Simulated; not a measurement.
# Sn2O3: the cost of one run

Program: an electronic-structure code. Level of theory: DFT PBE, scalar-relativistic, plane waves, PAW. These are calculated values, not measurements.

### Step 1. The starting structure

Symmetry: Pm-3m, No. 221, cubic system. The conventional cell has a = 4.373 Å, b = 4.373 Å, c = 4.373 Å, α = 90.00°, β = 90.00°, γ = 90.00°. Sn (site symmetry m-3m) is surrounded by 12 O at 3.09 Å. Sn (site symmetry m-3m) is surrounded by 6 O at 2.19 Å. O (site symmetry 4/mmm) is surrounded by 6 Sn at 2.19 to 3.09 Å.

Structure file:

```cif
data_structure
_symmetry_space_group_name_H-M 'P 1'
_symmetry_Int_Tables_number 1
_cell_length_a 4.3731
_cell_length_b 4.3731
_cell_length_c 4.3731
_cell_angle_alpha 90.000
_cell_angle_beta 90.000
_cell_angle_gamma 90.000
_cell_volume 83.63
loop_
_atom_site_label
_atom_site_type_symbol
_atom_site_fract_x
_atom_site_fract_y
_atom_site_fract_z
_atom_site_occupancy
Sn1 Sn 0.50000 0.50000 0.50000 1
Sn2 Sn 0.00000 0.00000 0.00000 1
O1 O 0.50000 0.00000 0.00000 1
O2 O 0.00000 0.50000 0.00000 1
O3 O 0.00000 0.00000 0.50000 1
```

Recipe of the guess: species swapped into a database cell of Tl2F3 (Pm-3m, No. 221), with Sn on the Tl sites and O on the F sites. The dimensions are guesses.

### Step 2. A first look at the guess

input.yaml

```yaml
crystal:
  lattice:
    - [4.3731253, 0.0, 0.0]
    - [0.0, 4.3731253, 0.0]
    - [0.0, 0.0, 4.3731253]
  atoms:
    - { symbol: Sn, position: [0.5, 0.5, 0.5] }
    - { symbol: Sn, position: [0.0, 0.0, 0.0] }
    - { symbol: O, position: [0.5, 0.0, 0.0] }
    - { symbol: O, position: [0.0, 0.5, 0.0] }
    - { symbol: O, position: [0.0, 0.0, 0.5] }
basis:
  ecutwfc: 420
kpoints:
  mp_grid: { grid: [4, 4, 4] }
hamiltonian:
  xc: pbe
scf:
  occupations: { method: gaussian, width: 0.1 }
  lower_state_search: "off"
output:
  forces: true
  stress: true
  eigenvalues: true
```

The run is started by

```sh
> dft run input.yaml --threads 1 --pin off --max-ram 2560MiB --backend cpu --events-out ev --progress --plain --runs-dir out
```

What time and memory should one allow on 1 thread of Arm Neoverse V1, shared host?

About 2.1 s, with a peak of 0.3 GiB.
